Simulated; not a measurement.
# AcS (CsCl type): the equilibrium volume

At what volume is AcS (CsCl type) free of pressure? This structure was made by substitution into a known type, so it needn't be the compound's stable form.

Computed with an electronic-structure code (DFT PBEsol, scalar-relativistic, plane waves, PAW, unless a step's input says otherwise).

### Step 1. The starting structure

The structure is cubic, space group Pm-3m (No. 221). The conventional cell has a = 3.865 Å, b = 3.865 Å, c = 3.865 Å, α = 90.00°, β = 90.00°, γ = 90.00°. Ac (site symmetry m-3m) has 8 S at 3.35 Å as nearest neighbours. S (site symmetry m-3m) has 8 Ac at 3.35 Å as nearest neighbours.

Structure file:

```cif
data_structure
_symmetry_space_group_name_H-M 'P 1'
_symmetry_Int_Tables_number 1
_cell_length_a 3.8651
_cell_length_b 3.8651
_cell_length_c 3.8651
_cell_angle_alpha 90.000
_cell_angle_beta 90.000
_cell_angle_gamma 90.000
_cell_volume 57.74
loop_
_atom_site_label
_atom_site_type_symbol
_atom_site_fract_x
_atom_site_fract_y
_atom_site_fract_z
_atom_site_occupancy
Ac1 Ac 0.00000 0.00000 0.00000 1
S1 S 0.50000 0.50000 0.50000 1
```

### Step 2. The first run (PBEsol, 6×6×6 mesh)

Input file input.yaml:

```yaml
crystal:
  lattice:
    - [3.8651317575, 0.0, 0.0]
    - [0.0, 3.8651317575, 0.0]
    - [0.0, 0.0, 3.8651317575]
  atoms:
    - { symbol: Ac, position: [0.0, 0.0, 0.0] }
    - { symbol: S, position: [0.5, 0.5, 0.5] }
basis:
  ecutwfc: 600
  ecutrho_ratio: 5
kpoints:
  mp_grid: { grid: [6, 6, 6] }
hamiltonian:
  xc: pbesol
scf:
  occupations: { method: gaussian, width: 0.05 }
output:
  forces: true
  stress: true
  eigenvalues: true
```

Started as:

```bash
$ dft run input.yaml --threads 4 --pin off --max-ram 8192MiB --backend cpu --events-out ev --progress --plain --runs-dir out
```

The log of the run, shortened:

```text
Warning: RAYON_NUM_THREADS=4 ignored (pool sized by the plan → 4); use --threads N
[...]
Pseudopotentials: kind: paw
Pseudopotential: Ac, paw, valence charge 21, recommended cutoff 590 eV (normal), Ac.paw
Pseudopotential: S, paw, valence charge 6, recommended cutoff 420 eV (normal), S.paw
Functional definition: PBEsol
[...]
Crystal: 2 atoms, lattice volume = 57.742 Å³
Basis set: ecut = 600 eV, 1935 PW (Γ), exchange–correlation on 72×72×72 points (8 copies of the dense FFT grid, shifted against one another)
Bands: 18, of which v1, the nominal top of the filled ones, is band 14 counted from 1 (13 counted from 0)
Symmetry: 48 space group operations
Space group: Pm-3m (ITA 221), of the structure as read, at distance tolerance 3.9e-5 Å
k-points: 20 of 216
[...]
SCF iter   1: F=—  HF=-16746.945727 eV  |F-HF|=—  |Δ(HF+E_count)|=         —  Δρ=3.39e-2  dr2=1.34e0  ethr=3.10e-3  ⟨swp⟩=10.8  Hψ=2625  notcnv=0
[...]
SCF iter   7: F=-16746.563831 eV  HF=-16746.563831 eV  |F-HF|=7.49e-10  |Δ(HF+E_count)|=   2.71e-8  Δρ=2.11e-6  dr2=1.80e-9  ethr=3.70e-10  ⟨swp⟩=4.7  Hψ=1195  notcnv=0
[...]
SCF converged after 7 iterations
Free energy (F): -16746.563831 eV
[...]
E sigma→0 (E₀):  -16746.563124 eV
Entropy (-TS):   -0.001414 eV (-0.707 meV/atom)
Fermi energy:    12.897063 eV
[...]
--- Forces (eV/Å), atoms counted from 1 ---
  atom   1  Ac    -0.00000000     0.00000000     0.00000000
  atom   2  S      0.00000000    -0.00000000    -0.00000000
[...]
--- Stress (GPa, compression-positive) ---
       -8.883395      -0.000000       0.000000
       -0.000000      -8.883395       0.000000
        0.000000       0.000000      -8.883395
  P = ⅓ Tr σ = -8.8834 GPa (-88.834 kbar)
--- Band table (eV; the first three rows and the last of 20) ---
  k-point 0: bands = ["-62.4104", "-62.4104", "-62.4104", "-62.3898", "-62.3898", "-23.2631", "-2.5811", "-2.5811", "-2.5811", "-0.7403", "10.1726", "10.1726", "10.1726", "11.4812", "11.4812", "12.7358", "16.8130", "16.8130"]
[...]
```

It took 0.74 s on 4 threads of Arm Neoverse V2, shared host; peak memory 0.44 GiB.

In short: volume 28.871 Å³/atom, pressure -8.88 GPa, no gap.

### Step 3. Next volume: 27.428 Å³/atom (PBEsol, 6×6×6 mesh)

Changes to input.yaml since step 2:

```diff
@@ -2,5 +2,5 @@
   lattice:
-    - [3.8651317575, 0.0, 0.0]
-    - [0.0, 3.8651317575, 0.0]
-    - [0.0, 0.0, 3.8651317575]
+    - [3.7996083916, 0.0, 0.0]
+    - [0.0, 3.7996083916, 0.0]
+    - [0.0, 0.0, 3.7996083916]
   atoms:
```

Started as:

```bash
$ dft run input.yaml --threads 4 --pin off --max-ram 8192MiB --backend cpu --events-out ev --progress --plain --runs-dir out
```

The log of the run, shortened:

```text
Warning: RAYON_NUM_THREADS=4 ignored (pool sized by the plan → 4); use --threads N
[...]
[... 4 set-up lines as earlier in the session ...]
[...]
Crystal: 2 atoms, lattice volume = 54.855 Å³
Basis set: ecut = 600 eV, 1839 PW (Γ), exchange–correlation on 72×72×72 points (8 copies of the dense FFT grid, shifted against one another)
Bands: 18, of which v1, the nominal top of the filled ones, is band 14 counted from 1 (13 counted from 0)
[... 1 set-up line as earlier in the session ...]
Space group: Pm-3m (ITA 221), of the structure as read, at distance tolerance 3.8e-5 Å
k-points: 20 of 216
[...]
SCF iter   1: F=—  HF=-16747.094456 eV  |F-HF|=—  |Δ(HF+E_count)|=         —  Δρ=3.44e-2  dr2=1.31e0  ethr=3.10e-3  ⟨swp⟩=10.3  Hψ=2554  notcnv=0
[...]
SCF iter   7: F=-16746.707462 eV  HF=-16746.707462 eV  |F-HF|=9.09e-10  |Δ(HF+E_count)|=   1.01e-8  Δρ=2.49e-6  dr2=2.20e-9  ethr=3.70e-10  ⟨swp⟩=4.8  Hψ=1215  notcnv=0
[...]
SCF converged after 7 iterations
Free energy (F): -16746.707462 eV
[...]
E sigma→0 (E₀):  -16746.706527 eV
Entropy (-TS):   -0.001870 eV (-0.935 meV/atom)
Fermi energy:    13.659995 eV
[...]
--- Forces (eV/Å), atoms counted from 1 ---
  atom   1  Ac    -0.00000000     0.00000000     0.00000000
  atom   2  S      0.00000000     0.00000000     0.00000000
[...]
--- Stress (GPa, compression-positive) ---
       -6.951464       0.000000       0.000000
        0.000000      -6.951464       0.000000
        0.000000       0.000000      -6.951464
  P = ⅓ Tr σ = -6.9515 GPa (-69.515 kbar)
--- Band table (eV; the first three rows and the last of 20) ---
  k-point 0: bands = ["-61.4606", "-61.4606", "-61.4606", "-61.4399", "-61.4399", "-22.3612", "-1.6605", "-1.6605", "-1.6605", "-0.1475", "10.9209", "10.9209", "10.9209", "12.1408", "12.1408", "13.8414", "17.6699", "17.6699"]
[...]
```

It took 0.73 s on 4 threads of Arm Neoverse V2, shared host; peak memory 0.43 GiB.

In short: volume 27.428 Å³/atom, pressure -6.95 GPa, metallic.

### Step 4. Stepping to 26.056 Å³/atom (PBEsol, 6×6×6 mesh)

Changes to input.yaml since step 3:

```diff
@@ -2,5 +2,5 @@
   lattice:
-    - [3.7996083916, 0.0, 0.0]
-    - [0.0, 3.7996083916, 0.0]
-    - [0.0, 0.0, 3.7996083916]
+    - [3.7351958058, 0.0, 0.0]
+    - [0.0, 3.7351958058, 0.0]
+    - [0.0, 0.0, 3.7351958058]
   atoms:
```

Started as:

```bash
$ dft run input.yaml --threads 4 --pin off --max-ram 8192MiB --backend cpu --events-out ev --progress --plain --runs-dir out
```

The log of the run, shortened:

```text
Warning: RAYON_NUM_THREADS=4 ignored (pool sized by the plan → 4); use --threads N
[...]
[... 4 set-up lines as earlier in the session ...]
[...]
Crystal: 2 atoms, lattice volume = 52.112 Å³
Basis set: ecut = 600 eV, 1743 PW (Γ), exchange–correlation on 72×72×72 points (8 copies of the dense FFT grid, shifted against one another)
Bands: 18, of which v1, the nominal top of the filled ones, is band 14 counted from 1 (13 counted from 0)
[... 1 set-up line as earlier in the session ...]
Space group: Pm-3m (ITA 221), of the structure as read, at distance tolerance 3.7e-5 Å
k-points: 20 of 216
[...]
SCF iter   1: F=—  HF=-16747.191296 eV  |F-HF|=—  |Δ(HF+E_count)|=         —  Δρ=3.49e-2  dr2=1.28e0  ethr=3.10e-3  ⟨swp⟩=10.9  Hψ=2584  notcnv=0
[...]
SCF iter   7: F=-16746.805168 eV  HF=-16746.805168 eV  |F-HF|=1.66e-9  |Δ(HF+E_count)|=   2.21e-8  Δρ=3.93e-6  dr2=3.44e-9  ethr=3.70e-10  ⟨swp⟩=9.8  Hψ=2158  notcnv=0
[...]
SCF converged after 7 iterations
Free energy (F): -16746.805168 eV
[...]
E sigma→0 (E₀):  -16746.803675 eV
Entropy (-TS):   -0.002985 eV (-1.493 meV/atom)
Fermi energy:    14.462935 eV
[...]
--- Forces (eV/Å), atoms counted from 1 ---
  atom   1  Ac    -0.00000000     0.00000000    -0.00000000
  atom   2  S      0.00000000    -0.00000000    -0.00000000
[...]
--- Stress (GPa, compression-positive) ---
       -4.371948      -0.000000       0.000000
        0.000000      -4.371948      -0.000000
        0.000000       0.000000      -4.371948
  P = ⅓ Tr σ = -4.3719 GPa (-43.719 kbar)
--- Band table (eV; the first three rows and the last of 20) ---
  k-point 0: bands = ["-60.4783", "-60.4783", "-60.4783", "-60.4576", "-60.4576", "-21.4348", "-0.7105", "-0.7105", "-0.7105", "0.4809", "11.7184", "11.7184", "11.7184", "12.8251", "12.8251", "15.0208", "18.5542", "18.5542"]
[...]
```

It took 0.67 s on 4 threads of Arm Neoverse V2, shared host; peak memory 0.42 GiB.

This gives: volume 26.056 Å³/atom, pressure -4.37 GPa, no gap.

### Step 5. Next volume: 24.753 Å³/atom (PBEsol, 6×6×6 mesh)

Changes to input.yaml since step 4:

```diff
@@ -2,5 +2,5 @@
   lattice:
-    - [3.7351958058, 0.0, 0.0]
-    - [0.0, 3.7351958058, 0.0]
-    - [0.0, 0.0, 3.7351958058]
+    - [3.6718751697, 0.0, 0.0]
+    - [0.0, 3.6718751697, 0.0]
+    - [0.0, 0.0, 3.6718751697]
   atoms:
```

Started as:

```bash
$ dft run input.yaml --threads 4 --pin off --max-ram 8192MiB --backend cpu --events-out ev --progress --plain --runs-dir out
```

The log of the run, shortened:

```text
Warning: RAYON_NUM_THREADS=4 ignored (pool sized by the plan → 4); use --threads N
[...]
[... 4 set-up lines as earlier in the session ...]
[...]
Crystal: 2 atoms, lattice volume = 49.507 Å³
Basis set: ecut = 600 eV, 1647 PW (Γ), exchange–correlation on 72×72×72 points (8 copies of the dense FFT grid, shifted against one another)
Bands: 18, of which v1, the nominal top of the filled ones, is band 14 counted from 1 (13 counted from 0)
[... 2 set-up lines as earlier in the session ...]
k-points: 20 of 216
[...]
SCF iter   1: F=—  HF=-16747.231308 eV  |F-HF|=—  |Δ(HF+E_count)|=         —  Δρ=3.52e-2  dr2=1.23e0  ethr=3.10e-3  ⟨swp⟩=11.4  Hψ=2650  notcnv=0
[...]
SCF iter   7: F=-16746.851423 eV  HF=-16746.851423 eV  |F-HF|=1.09e-11  |Δ(HF+E_count)|=   1.31e-9  Δρ=1.76e-6  dr2=4.53e-10  ethr=3.59e-10  ⟨swp⟩=3.8  Hψ=1337  notcnv=0
[...]
SCF converged after 7 iterations
Free energy (F): -16746.851423 eV
[...]
E sigma→0 (E₀):  -16746.850197 eV
Entropy (-TS):   -0.002453 eV (-1.227 meV/atom)
Fermi energy:    15.301291 eV
[...]
--- Forces (eV/Å), atoms counted from 1 ---
  atom   1  Ac    -0.00000000     0.00000000     0.00000000
  atom   2  S      0.00000000     0.00000000     0.00000000
[...]
--- Stress (GPa, compression-positive) ---
       -1.124550      -0.000000       0.000000
        0.000000      -1.124550       0.000000
        0.000000       0.000000      -1.124550
  P = ⅓ Tr σ = -1.1246 GPa (-11.246 kbar)
--- Band table (eV; the first three rows and the last of 20) ---
  k-point 0: bands = ["-59.4593", "-59.4593", "-59.4593", "-59.4385", "-59.4385", "-20.4813", "0.2717", "0.2717", "0.2717", "1.1431", "12.5646", "12.5646", "12.5646", "13.5363", "13.5363", "16.2776", "19.4688", "19.4688"]
[...]
```

It took 0.69 s on 4 threads of Arm Neoverse V2, shared host; peak memory 0.42 GiB.

Result: volume 24.753 Å³/atom, pressure -1.12 GPa, a metal on this mesh.

### Step 6. Volume 24.377 Å³/atom (PBEsol, 6×6×6 mesh)

Changes to input.yaml since step 5:

```diff
@@ -2,5 +2,5 @@
   lattice:
-    - [3.6718751697, 0.0, 0.0]
-    - [0.0, 3.6718751697, 0.0]
-    - [0.0, 0.0, 3.6718751697]
+    - [3.6531706487, 0.0, 0.0]
+    - [0.0, 3.6531706487, 0.0]
+    - [0.0, 0.0, 3.6531706487]
   atoms:
```

Started as:

```bash
$ dft run input.yaml --threads 4 --pin off --max-ram 8192MiB --backend cpu --events-out ev --progress --plain --runs-dir out
```

The log of the run, shortened:

```text
Warning: RAYON_NUM_THREADS=4 ignored (pool sized by the plan → 4); use --threads N
[...]
[... 4 set-up lines as earlier in the session ...]
[...]
Crystal: 2 atoms, lattice volume = 48.754 Å³
Basis set: ecut = 600 eV, 1647 PW (Γ), exchange–correlation on 72×72×72 points (8 copies of the dense FFT grid, shifted against one another)
Bands: 18, of which v1, the nominal top of the filled ones, is band 14 counted from 1 (13 counted from 0)
[... 2 set-up lines as earlier in the session ...]
k-points: 20 of 216
[...]
SCF iter   1: F=—  HF=-16747.231691 eV  |F-HF|=—  |Δ(HF+E_count)|=         —  Δρ=3.53e-2  dr2=1.21e0  ethr=3.10e-3  ⟨swp⟩=11.0  Hψ=2567  notcnv=0
[...]
SCF iter   7: F=-16746.854012 eV  HF=-16746.854012 eV  |F-HF|=0.00e0  |Δ(HF+E_count)|=  2.58e-10  Δρ=1.60e-6  dr2=3.26e-10  ethr=3.03e-10  ⟨swp⟩=3.2  Hψ=1301  notcnv=0
[...]
SCF converged after 7 iterations
Free energy (F): -16746.854012 eV
[...]
E sigma→0 (E₀):  -16746.852712 eV
Entropy (-TS):   -0.002600 eV (-1.300 meV/atom)
Fermi energy:    15.556104 eV
[...]
--- Forces (eV/Å), atoms counted from 1 ---
  atom   1  Ac    -0.00000000     0.00000000     0.00000000
  atom   2  S      0.00000000     0.00000000     0.00000000
[...]
--- Stress (GPa, compression-positive) ---
        0.038302       0.000000       0.000000
       -0.000000       0.038302       0.000000
        0.000000       0.000000       0.038302
  P = ⅓ Tr σ = 0.0383 GPa (0.383 kbar)
--- Band table (eV; the first three rows and the last of 20) ---
  k-point 0: bands = ["-59.1471", "-59.1471", "-59.1471", "-59.1265", "-59.1265", "-20.1912", "0.5714", "0.5714", "0.5714", "1.3475", "12.8269", "12.8269", "12.8269", "13.7541", "13.7541", "16.6684", "19.7481", "19.7481"]
[...]
```

Run time: 0.68 s. Hardware: 4 threads of Arm Neoverse V2, shared host; peak memory 0.42 GiB.

This gives: volume 24.377 Å³/atom, pressure 0.04 GPa, a metal on this mesh.

### Step 7. The same volume on a finer mesh

Changes to input.yaml since step 6:

```diff
@@ -12,3 +12,3 @@
 kpoints:
-  mp_grid: { grid: [6, 6, 6] }
+  mp_grid: { grid: [10, 10, 10] }
 hamiltonian:
```

Started as:

```bash
$ dft run input.yaml --threads 4 --pin off --max-ram 8192MiB --backend cpu --events-out ev --progress --plain --runs-dir out
```

The log of the run, shortened:

```text
Warning: RAYON_NUM_THREADS=4 ignored (pool sized by the plan → 4); use --threads N
[...]
[... 4 set-up lines as earlier in the session ...]
[...]
Crystal: 2 atoms, lattice volume = 48.754 Å³
Basis set: ecut = 600 eV, 1647 PW (Γ), exchange–correlation on 72×72×72 points (8 copies of the dense FFT grid, shifted against one another)
Bands: 18, of which v1, the nominal top of the filled ones, is band 14 counted from 1 (13 counted from 0)
[... 2 set-up lines as earlier in the session ...]
k-points: 56 of 1000
[...]
SCF iter   1: F=—  HF=-16747.265179 eV  |F-HF|=—  |Δ(HF+E_count)|=         —  Δρ=3.55e-2  dr2=1.23e0  ethr=3.10e-3  ⟨swp⟩=11.2  Hψ=7394  notcnv=0
[...]
SCF iter   7: F=-16746.883889 eV  HF=-16746.883889 eV  |F-HF|=2.47e-10  |Δ(HF+E_count)|=   6.02e-8  Δρ=5.31e-6  dr2=4.37e-9  ethr=3.70e-10  ⟨swp⟩=9.4  Hψ=5906  notcnv=0
[...]
SCF converged after 7 iterations
Free energy (F): -16746.883889 eV
[...]
E sigma→0 (E₀):  -16746.882420 eV
Entropy (-TS):   -0.002938 eV (-1.469 meV/atom)
Fermi energy:    15.593016 eV
[...]
--- Forces (eV/Å), atoms counted from 1 ---
  atom   1  Ac    -0.00000000     0.00000000     0.00000000
  atom   2  S     -0.00000000    -0.00000000     0.00000000
[...]
--- Stress (GPa, compression-positive) ---
       -0.063333      -0.000000      -0.000000
        0.000000      -0.063333       0.000000
        0.000000       0.000000      -0.063333
  P = ⅓ Tr σ = -0.0633 GPa (-0.633 kbar)
--- Band table (eV; the first three rows and the last of 56) ---
  k-point 0: bands = ["-59.1471", "-59.1471", "-59.1471", "-59.1270", "-59.1270", "-20.1919", "0.5710", "0.5710", "0.5710", "1.3410", "12.8213", "12.8213", "12.8213", "13.7538", "13.7538", "16.6656", "19.7478", "19.7478"]
[...]
```

Wall time 1.3 s (4 threads of Arm Neoverse V2, shared host); peak memory 0.47 GiB.

In short: volume 24.377 Å³/atom, pressure -0.06 GPa, no gap.

### Step 8. Next volume: 24.279 Å³/atom

Changes to input.yaml since step 7:

```diff
@@ -2,5 +2,5 @@
   lattice:
-    - [3.6531706487, 0.0, 0.0]
-    - [0.0, 3.6531706487, 0.0]
-    - [0.0, 0.0, 3.6531706487]
+    - [3.6482932455, 0.0, 0.0]
+    - [0.0, 3.6482932455, 0.0]
+    - [0.0, 0.0, 3.6482932455]
   atoms:
```

Started as:

```bash
$ dft run input.yaml --threads 4 --pin off --max-ram 8192MiB --backend cpu --events-out ev --progress --plain --runs-dir out
```

The log of the run, shortened:

```text
Warning: RAYON_NUM_THREADS=4 ignored (pool sized by the plan → 4); use --threads N
[...]
[... 4 set-up lines as earlier in the session ...]
[...]
Crystal: 2 atoms, lattice volume = 48.559 Å³
Basis set: ecut = 600 eV, 1647 PW (Γ), exchange–correlation on 72×72×72 points (8 copies of the dense FFT grid, shifted against one another)
Bands: 18, of which v1, the nominal top of the filled ones, is band 14 counted from 1 (13 counted from 0)
[... 1 set-up line as earlier in the session ...]
Space group: Pm-3m (ITA 221), of the structure as read, at distance tolerance 3.6e-5 Å
k-points: 56 of 1000
[...]
SCF iter   1: F=—  HF=-16747.264502 eV  |F-HF|=—  |Δ(HF+E_count)|=         —  Δρ=3.55e-2  dr2=1.22e0  ethr=3.10e-3  ⟨swp⟩=11.0  Hψ=7365  notcnv=0
[...]
SCF iter   7: F=-16746.883777 eV  HF=-16746.883777 eV  |F-HF|=1.60e-10  |Δ(HF+E_count)|=   5.86e-8  Δρ=5.21e-6  dr2=4.18e-9  ethr=3.70e-10  ⟨swp⟩=9.5  Hψ=5921  notcnv=0
[...]
SCF converged after 7 iterations
Free energy (F): -16746.883777 eV
[...]
E sigma→0 (E₀):  -16746.882305 eV
Entropy (-TS):   -0.002944 eV (-1.472 meV/atom)
Fermi energy:    15.662344 eV
[...]
--- Forces (eV/Å), atoms counted from 1 ---
  atom   1  Ac    -0.00000000     0.00000000    -0.00000000
  atom   2  S     -0.00000000    -0.00000000    -0.00000000
[...]
--- Stress (GPa, compression-positive) ---
        0.250276       0.000000       0.000000
        0.000000       0.250276       0.000000
        0.000000       0.000000       0.250276
  P = ⅓ Tr σ = 0.2503 GPa (2.503 kbar)
--- Band table (eV; the first three rows and the last of 56) ---
  k-point 0: bands = ["-59.0647", "-59.0647", "-59.0647", "-59.0446", "-59.0446", "-20.1155", "0.6500", "0.6500", "0.6500", "1.3949", "12.8906", "12.8906", "12.8906", "13.8113", "13.8113", "16.7690", "19.8215", "19.8215"]
[...]
```

It took 1.3 s on 4 threads of Arm Neoverse V2, shared host; peak memory 0.47 GiB.

In short: volume 24.279 Å³/atom, pressure 0.25 GPa, a metal on this mesh.

### Step 9. Stepping to 24.357 Å³/atom

Changes to input.yaml since step 8:

```diff
@@ -2,5 +2,5 @@
   lattice:
-    - [3.6482932455, 0.0, 0.0]
-    - [0.0, 3.6482932455, 0.0]
-    - [0.0, 0.0, 3.6482932455]
+    - [3.6521780166, 0.0, 0.0]
+    - [0.0, 3.6521780166, 0.0]
+    - [0.0, 0.0, 3.6521780166]
   atoms:
```

Started as:

```bash
$ dft run input.yaml --threads 4 --pin off --max-ram 8192MiB --backend cpu --events-out ev --progress --plain --runs-dir out
```

The log of the run, shortened:

```text
Warning: RAYON_NUM_THREADS=4 ignored (pool sized by the plan → 4); use --threads N
[...]
[... 4 set-up lines as earlier in the session ...]
[...]
Crystal: 2 atoms, lattice volume = 48.714 Å³
Basis set: ecut = 600 eV, 1647 PW (Γ), exchange–correlation on 72×72×72 points (8 copies of the dense FFT grid, shifted against one another)
Bands: 18, of which v1, the nominal top of the filled ones, is band 14 counted from 1 (13 counted from 0)
[... 2 set-up lines as earlier in the session ...]
k-points: 56 of 1000
[...]
SCF iter   1: F=—  HF=-16747.265068 eV  |F-HF|=—  |Δ(HF+E_count)|=         —  Δρ=3.55e-2  dr2=1.23e0  ethr=3.10e-3  ⟨swp⟩=11.2  Hψ=7418  notcnv=0
[...]
SCF iter   7: F=-16746.883897 eV  HF=-16746.883897 eV  |F-HF|=2.66e-10  |Δ(HF+E_count)|=   6.03e-8  Δρ=5.29e-6  dr2=4.34e-9  ethr=3.70e-10  ⟨swp⟩=9.4  Hψ=5910  notcnv=0
[...]
SCF converged after 7 iterations
Free energy (F): -16746.883897 eV
[...]
E sigma→0 (E₀):  -16746.882427 eV
Entropy (-TS):   -0.002940 eV (-1.470 meV/atom)
Fermi energy:    15.607102 eV
[...]
--- Forces (eV/Å), atoms counted from 1 ---
  atom   1  Ac    -0.00000000     0.00000000    -0.00000000
  atom   2  S      0.00000000     0.00000000     0.00000000
[...]
--- Stress (GPa, compression-positive) ---
        0.000026      -0.000000       0.000000
       -0.000000       0.000026       0.000000
       -0.000000       0.000000       0.000026
  P = ⅓ Tr σ = 0.0000 GPa (0.000 kbar)
--- Band table (eV; the first three rows and the last of 56) ---
  k-point 0: bands = ["-59.1303", "-59.1303", "-59.1303", "-59.1103", "-59.1103", "-20.1764", "0.5871", "0.5871", "0.5871", "1.3520", "12.8353", "12.8353", "12.8353", "13.7655", "13.7655", "16.6866", "19.7628", "19.7628"]
[...]
```

Wall time 1.3 s (4 threads of Arm Neoverse V2, shared host); peak memory 0.47 GiB.

In short: volume 24.357 Å³/atom, pressure 0.00 GPa, no gap.

### Step 10. The volume search in one table

```
step   level      mesh  relaxed  volume (Å³/atom)  pressure (GPa)
   2  PBEsol     6×6×6  nothing            28.871           -8.88
   3  PBEsol     6×6×6  nothing            27.428           -6.95
   4  PBEsol     6×6×6  nothing            26.056           -4.37
   5  PBEsol     6×6×6  nothing            24.753           -1.12
   6  PBEsol     6×6×6  nothing            24.377            0.04
   7  PBEsol  10×10×10  nothing            24.377           -0.06
   8  PBEsol  10×10×10  nothing            24.279            0.25
   9  PBEsol  10×10×10  nothing            24.357            0.00
```

How the cell compares, before and after:

| cell as typed | before | after | change |
| --- | --- | --- | --- |
| a (Å) | 3.865 | 3.652 | -5.5 % |
| b (Å) | 3.865 | 3.652 | -5.5 % |
| c (Å) | 3.865 | 3.652 | -5.5 % |
| volume (Å³/atom) | 28.871 | 24.357 | -15.6 % |
| shortest distance (Å) | 3.347 | 3.163 | -5.5 % |
| space group | Pm-3m | Pm-3m | same |

### Step 11. Results

| quantity | value |
| --- | --- |
| volume | 24.357 Å³/atom |
| pressure | 0.00 GPa |
| conventional cell | a = 3.652 Å, b = 3.652 Å, c = 3.652 Å, α = 90.00°, β = 90.00°, γ = 90.00° |
| gap on the mesh | none (metal) |

From the first run shown, the volume went from 28.87 to 24.36 Å³/atom (-15.6 %) in 8 runs, where the pressure is zero within 0.01 GPa. Spin–orbit coupling is left out, though the cell holds Ac; in elements this heavy it can shift levels and gaps by tenths of an eV. Spin polarisation wasn't allowed in this run.
